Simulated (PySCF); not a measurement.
# C₅H₆F₃P: runs on many settings, part 2 of 2

PySCF 2.14.0. Atoms count from 0. Earlier steps stand in the parts before.

## Step 5: Spin-spin couplings: wB97X-D/cc-pVDZ

Job settings and geometry (Å):

```
{"job": {"kind": "j", "xc": "wB97X-D", "basis": "cc-pVDZ", "grid": 4}, "charge": 0, "multiplicity": 1}
C      2.205056    -1.995628     0.696345
C      1.410921    -1.005295     0.014143
C      0.699043    -0.193529    -0.521922
P     -0.172619     1.052552    -1.404591
C     -1.785236     0.184142    -1.652333
C     -0.714037     1.971516     0.161947
F      0.320045     2.590310     0.746738
F     -1.273738     1.187601     1.098567
F     -1.623570     2.917200    -0.131516
H      3.131826    -2.167383     0.149615
H      1.653427    -2.932588     0.768113
H      2.443363    -1.646031     1.700356
H     -2.102107    -0.327691    -0.744255
H     -1.660757    -0.541115    -2.454560
H     -2.536031     0.913929    -1.954214
```

With the program's defaults for keys left out, this is: wB97X-D/cc-pVDZ indirect spin-spin coupling, non-relativistic, gas phase.

Log:

```text
coarse grid: 14032 points
cycle   1  E = -834.6305759586  dE =  1.516e+00  |g| = 9.819e-01  |ddm| = 7.204e+00
cycle   2  E = -834.5988272185  dE =  3.175e-02  |g| = 1.151e+00  |ddm| = 3.069e+00
cycle   3  E = -834.8170749454  dE = -2.182e-01  |g| = 5.130e-02  |ddm| = 1.603e+00
cycle   4  E = -834.8175093746  dE = -4.344e-04  |g| = 3.681e-02  |ddm| = 1.355e-01
cycle   5  E = -834.8178041342  dE = -2.948e-04  |g| = 1.360e-02  |ddm| = 7.138e-02
cycle   6  E = -834.8178511492  dE = -4.702e-05  |g| = 2.716e-03  |ddm| = 2.371e-02
cycle   7  E = -834.8178536243  dE = -2.475e-06  |g| = 6.378e-04  |ddm| = 6.846e-03
final grid: 352872 points
cycle   8  E = -834.8334181295  dE = -1.405e-04  |g| = 9.751e-03  |ddm| = 1.056e-01
cycle   9  E = -834.8334224671  dE = -4.338e-06  |g| = 9.409e-03  |ddm| = 2.739e-02
cycle  10  E = -834.8334362886  dE = -1.382e-05  |g| = 8.752e-04  |ddm| = 1.234e-02
cycle  11  E = -834.8334364266  dE = -1.379e-07  |g| = 4.925e-04  |ddm| = 2.423e-03
cycle  12  E = -834.8334364769  dE = -5.031e-08  |g| = 1.721e-04  |ddm| = 1.053e-03
cycle  13  E = -834.8334364839  dE = -7.032e-09  |g| = 2.710e-05  |ddm| = 2.773e-04
cycle  14  E = -834.8334364841  dE = -2.365e-10  |g| = 8.812e-06  |ddm| = 8.703e-05
converged SCF energy = -834.8334364841

Indirect spin-spin couplings (Hz)
  i      j    bonds     total        FC       PSO       DSO        SD
  0 C    3 P    3     -0.497    -0.427    -0.116    -0.069     0.116
  0 C    8 F    5     -0.254    -0.150     0.103    -0.200    -0.008
  0 C    9 H    1    134.041   132.531     0.896     0.614         -
  0 C   10 H    1    133.620   132.115     0.887     0.619         -
  0 C   11 H    1    133.855   132.351     0.882     0.622         -
  1 C    3 P    2      5.224    10.061    -3.992    -0.105    -0.740
  1 C    8 F    4      2.469     2.871    -0.362    -0.288     0.249
  1 C    9 H    2    -10.173    -9.936    -0.090    -0.147         -
  1 C   10 H    2     -9.674    -9.479    -0.046    -0.149         -
  1 C   11 H    2     -9.821    -9.646    -0.039    -0.136         -
  1 C   13 H    4     -0.376    -0.304     0.015    -0.088         -
  1 C   14 H    4      1.197     1.305     0.221    -0.329         -
  2 C    3 P    1      7.481    10.612    -5.756     0.318     2.307
  2 C    6 F    3     -1.598    -1.651    -0.218     0.191     0.080
  2 C    7 F    3      2.772     3.023    -0.532     0.304    -0.023
  2 C    8 F    3     11.398    11.647     0.293    -0.275    -0.267
  2 C    9 H    3      5.501     5.314     0.529    -0.343         -
  2 C   10 H    3      5.089     4.935     0.468    -0.314         -
  2 C   11 H    3      5.114     4.955     0.475    -0.316         -
  2 C   12 H    3      4.115     3.891    -0.104     0.329         -
  2 C   13 H    3      0.419     0.354    -0.035     0.100         -
  2 C   14 H    3      9.587     9.777     0.157    -0.346         -
  3 P    4 C    1      1.386    -2.152    -2.415     0.233     5.720
  3 P    5 C    1     -2.037    -3.788    -4.191     0.458     5.484
  3 P    6 F    2     97.615   102.234   -11.729     0.111     7.000
  3 P    7 F    2    -12.811   -16.917   -13.281     0.047    17.340
  3 P    8 F    2    107.217   112.139   -10.706     0.117     5.667
  3 P    9 H    4      2.782     2.904     0.010    -0.215     0.083
  3 P   10 H    4      0.393     0.522    -0.015    -0.248     0.134
  3 P   11 H    4     -0.200     0.017    -0.061    -0.248     0.092
  3 P   12 H    2     -3.154    -1.433    -1.218    -0.056    -0.447
  3 P   13 H    2      4.414     4.241    -0.118    -0.052     0.343
  3 P   14 H    2      5.671     5.613    -0.153    -0.025     0.237
  4 C    6 F    3      5.602     5.591     0.310    -0.329     0.029
  4 C    7 F    3      6.165     6.801    -0.799     0.177    -0.014
  4 C    8 F    3     -0.502    -0.375    -0.224     0.095     0.002
  4 C    9 H    5      1.023     1.080     0.089    -0.146         -
  4 C   10 H    5      2.873     2.886     0.022    -0.035         -
  4 C   11 H    5      0.598     0.658     0.088    -0.148         -
  4 C   12 H    1    129.359   127.833     0.651     0.875         -
  4 C   13 H    1    124.270   122.606     0.878     0.786         -
  4 C   14 H    1    123.733   122.063     0.843     0.827         -
  5 C    6 F    1   -263.031  -242.108   -28.863     1.569     6.372
  5 C    7 F    1   -288.735  -265.749   -30.208     1.598     5.623
  5 C    8 F    1   -269.835  -251.563   -26.716     1.564     6.880
  5 C    9 H    5      2.229     2.270     0.069    -0.110         -
  5 C   10 H    5      0.394     0.421     0.055    -0.082         -
  5 C   11 H    5      3.542     3.541    -0.007     0.007         -
  5 C   12 H    3      3.272     3.109    -0.211     0.374         -
  5 C   13 H    3     10.079    10.172     0.147    -0.240         -
  5 C   14 H    3      0.393     0.281    -0.159     0.272         -
  6 F    7 F    2    118.176    93.891   -22.162     0.067    46.381
  6 F    8 F    2    149.534    93.949     5.059    -0.029    50.554
  6 F    9 H    6     -0.206    -0.083     0.188    -0.310    -0.002
  6 F   12 H    4     -1.313    -0.669     0.503    -1.127    -0.020
  6 F   13 H    4      3.249     3.596     0.956    -1.509     0.207
  6 F   14 H    4     -1.786    -0.895     0.463    -1.250    -0.104
  7 F    8 F    2    115.401    90.895   -22.357     0.069    46.794
  7 F   10 H    6     -0.153    -0.107    -0.029    -0.029     0.012
  7 F   11 H    6      0.196     0.125    -0.194     0.231     0.034
  7 F   12 H    4      1.348     0.743    -1.294     1.953    -0.054
  7 F   13 H    4     -0.186     0.291     0.605    -0.946    -0.136
  8 F   11 H    6      1.155     1.479     0.333    -0.645    -0.012
  8 F   12 H    4      0.367    -0.066     0.664    -0.047    -0.184
  8 F   13 H    4     -0.955    -0.527     0.782    -1.100    -0.110
  8 F   14 H    4      1.213     0.925    -0.841     1.223    -0.094
  9 H   10 H    2    -12.251   -11.731     2.322    -2.842         -
  9 H   11 H    2    -12.644   -12.130     2.311    -2.825         -
  9 H   12 H    6     -0.248    -0.069     0.341    -0.520         -
  9 H   13 H    6     -0.234    -0.101     0.214    -0.347         -
  9 H   14 H    6     -0.343    -0.018     0.510    -0.834         -
 10 H   11 H    2    -12.840   -12.332     2.299    -2.807         -
 10 H   13 H    6     -0.165    -0.153    -0.007    -0.006         -
 10 H   14 H    6      0.248     0.494     0.399    -0.645         -
 11 H   12 H    6     -0.170    -0.080     0.145    -0.235         -
 11 H   13 H    6     -0.314    -0.082     0.410    -0.642         -
 12 H   13 H    2     -9.873    -9.777     2.031    -2.127         -
 12 H   14 H    2     -8.912    -8.843     1.963    -2.033         -
 13 H   14 H    2    -10.710   -10.615     2.115    -2.210         -
```

Run time: 47 s. Hardware: 1 thread of AMD EPYC 9R14, shared host; peak memory 0.93 GiB.

The basis is not made for couplings: without tight functions at the nuclei these values are rough.

Beyond four bonds or across contacts, the largest of 1 Hz or more: C5–H11 3.5 Hz, C4–H10 2.9 Hz, C5–H9 2.2 Hz, F8–H11 1.2 Hz.

Couplings of 1 Hz or more over one to four bonds, nine at most for each number, with means over like pairs (isotopes 13C, 19F, 1H, 31P):

| pair | bonds | J (Hz) | Fermi contact (Hz) |
| --- | --- | --- | --- |
| C5–F6 | 1 | -273.9 | -253.1 |
| C0–H9 | 1 | 133.8 | 132.3 |
| C4–H12 | 1 | 125.8 | 124.2 |
| C2–P3 | 1 | 7.5 | 10.6 |
| P3–C5 | 1 | -2.0 | -3.8 |
| P3–C4 | 1 | 1.4 | -2.2 |
| F6–F7 | 2 | 127.7 | 92.9 |
| P3–F6 | 2 | 64.0 | 65.8 |
| H9–H10 | 2 | -12.6 | -12.1 |
| C1–H9 | 2 | -9.9 | -9.7 |
| H12–H13 | 2 | -9.8 | -9.7 |
| C1–P3 | 2 | 5.2 | 10.1 |
| P3–H12 | 2 | 2.3 | 2.8 |
| C2–H9 | 3 | 5.2 | 5.1 |
| C2–H12 | 3 | 4.7 | 4.7 |
| C5–H12 | 3 | 4.6 | 4.5 |
| C2–F6 | 3 | 4.2 | 4.3 |
| C4–F6 | 3 | 3.8 | 4.0 |

Means hide unlike values in this fixed geometry: P3–F6 from -12.8 to 107.2 Hz; P3–H12 from -3.2 to 5.7 Hz; C2–H12 from 0.4 to 9.6 Hz. They hold only if the pairs exchange fast.

The spin-dipole term was solved for some atoms only; pairs without it lack that part.

The response was solved for the nuclei of F, H, P alone, so couplings that need other nuclei can be missing.

Shifts (PBE0/pcSseg-1, unscaled) and these couplings together give the proton spectrum at 400 MHz below.

1H NMR δ 2.21 (d, J = 1.0 Hz, 3H), 1.62 (d, J = 2.3 Hz, 3H).

## Step 6: NMR shieldings: PBE0/pcSseg-1

Same as in step 5 but for these lines:

```diff
@@ -1,2 +1,2 @@
-{"job": {"kind": "j", "xc": "wB97X-D", "basis": "cc-pVDZ", "grid": 4}, "charge": 0, "multiplicity": 1}
+{"job": {"kind": "nmr", "xc": "PBE0", "basis": "pcSseg-1", "pop": false, "scf": {"guess": "atom"}}, "charge": 0, "multiplicity": 1}
 C      2.205056    -1.995628     0.696345
```

Level: GIAO PBE0/pcSseg-1 NMR shielding, non-relativistic, gas phase.

Log:

```text
final grid: 135016 points
cycle   1  E = -833.9075267203  dE =  2.246e+00  |g| = 1.263e+00  |ddm| = 3.997e+00
cycle   2  E = -833.7132302391  dE =  1.943e-01  |g| = 1.545e+00  |ddm| = 2.996e+00
cycle   3  E = -834.2491238996  dE = -5.359e-01  |g| = 2.765e-01  |ddm| = 2.298e+00
cycle   4  E = -834.2627157685  dE = -1.359e-02  |g| = 1.424e-01  |ddm| = 3.334e-01
cycle   5  E = -834.2670585906  dE = -4.343e-03  |g| = 5.036e-02  |ddm| = 1.398e-01
cycle   6  E = -834.2676351128  dE = -5.765e-04  |g| = 1.060e-02  |ddm| = 4.719e-02
cycle   7  E = -834.2676599966  dE = -2.488e-05  |g| = 1.814e-03  |ddm| = 1.258e-02
cycle   8  E = -834.2676605721  dE = -5.755e-07  |g| = 6.288e-04  |ddm| = 2.195e-03
cycle   9  E = -834.2676606487  dE = -7.664e-08  |g| = 1.775e-04  |ddm| = 7.063e-04
cycle  10  E = -834.2676606537  dE = -4.938e-09  |g| = 6.950e-05  |ddm| = 2.045e-04
cycle  11  E = -834.2676606545  dE = -8.481e-10  |g| = 1.402e-05  |ddm| = 6.129e-05
converged SCF energy = -834.2676606545

GIAO shielding tensors (ppm)
atom      isotropic    diamagn.    paramagn.     s11        s22        s33       span
  0 C      180.851     254.674     -73.824    172.336    172.734    197.482     25.146
  1 C       72.612     273.370    -200.758    -21.446     -6.395    245.677    267.123
  2 C      108.246     272.985    -164.739     18.183     29.162    277.393    259.210
  3 P      377.607     964.828    -587.220    269.952    400.498    462.372    192.420
  4 C      174.051     252.035     -77.984    160.128    172.483    189.542     29.414
  5 C       45.548     246.510    -200.962     35.690     45.087     55.866     20.176
  6 F      240.829     474.230    -233.401    157.451    238.203    326.831    169.380
  7 F      248.063     477.895    -229.832    165.978    244.647    333.565    167.588
  8 F      249.444     470.822    -221.378    163.329    253.077    331.927    168.598
  9 H       29.545      26.971       2.574     24.326     27.658     36.649     12.323
 10 H       29.519      30.438      -0.919     24.348     27.910     36.298     11.951
 11 H       29.472      30.730      -1.258     24.290     28.143     35.983     11.693
 12 H       29.561      31.307      -1.746     25.232     28.977     34.475      9.243
 13 H       30.335      29.257       1.078     26.186     27.481     37.338     11.153
 14 H       30.408      28.302       2.106     25.551     27.926     37.745     12.194
```

It took 20 s on 1 thread of AMD EPYC 9R14, shared host; peak memory 0.86 GiB.

In short: δ C5 141.4, C1 114.3, C2 78.7, C4 12.9, H9 2.21, H12 1.62 ppm (means over like atoms).

## Step 7: Summary of results

This closing draws on all 2 parts.

| quantity | value |
| --- | --- |
| 13C shifts against TMS (PBE0/pcSseg-1) | 141.4, 114.3, 78.7, 12.9, 6.1 ppm |
| 1H shifts against TMS (PBE0/pcSseg-1, means over atoms taken as alike) | 2.21, 1.62 ppm |
| 31P shifts against H3PO4 (PBE0/pcSseg-1) | -59.2 ppm |
| 19F shifts against CFCl3 (PBE0/pcSseg-1, means over atoms taken as alike) | -75.2 ppm |
| potential on the surface of density 0.002 e/bohr³, 1st and 99th percentile | -0.74 V and 1.07 V |
| lowest singlet (PBE0/def2-SVPD) | 5.32 eV (233 nm), f = 0.014 |
| brightest single state of those computed | state 5, 6.85 eV, f = 0.289 |
| lowest triplet | 4.64 eV |
| largest coupling of the table (wB97X-D/cc-pVDZ) | 1J(C,F) C5–F6, -273.9 Hz (mean over like pairs) |
| property runs in this session | 5, of which 1 failed and 0 gave unsound results |

Single values in the summary come from the first sound run of each kind (PBE0/pcSseg-1; PBE0/def2-SVPD; wB97X-D/cc-pVDZ), which need not be the best level. At PBE0/pcSseg-1, counted by nearest atom on the grid, the HOMO lies on P3 38 %; C1 24 %, the LUMO on P3 29 %; C1 21 %. The lowest singlet, at 5.32 eV, is HOMO→LUMO 0.92 and is weak; of the 6 states computed, the strongest absorption comes from state 5 at 6.85 eV. The lowest triplet lies 0.68 eV below the lowest singlet (triplets in Tamm-Dancoff, singlets in full TDDFT). In the run at wB97X-D/cc-pVDZ, the largest coupling of the table is C5–F6 (mean over like pairs), -273.9 Hz, of which the Fermi-contact term gives -253.1 Hz. Density functionals describe couplings to fluorine poorly, F–F couplings above all, so those rows are rough. Couplings from bases without tight functions are rough.
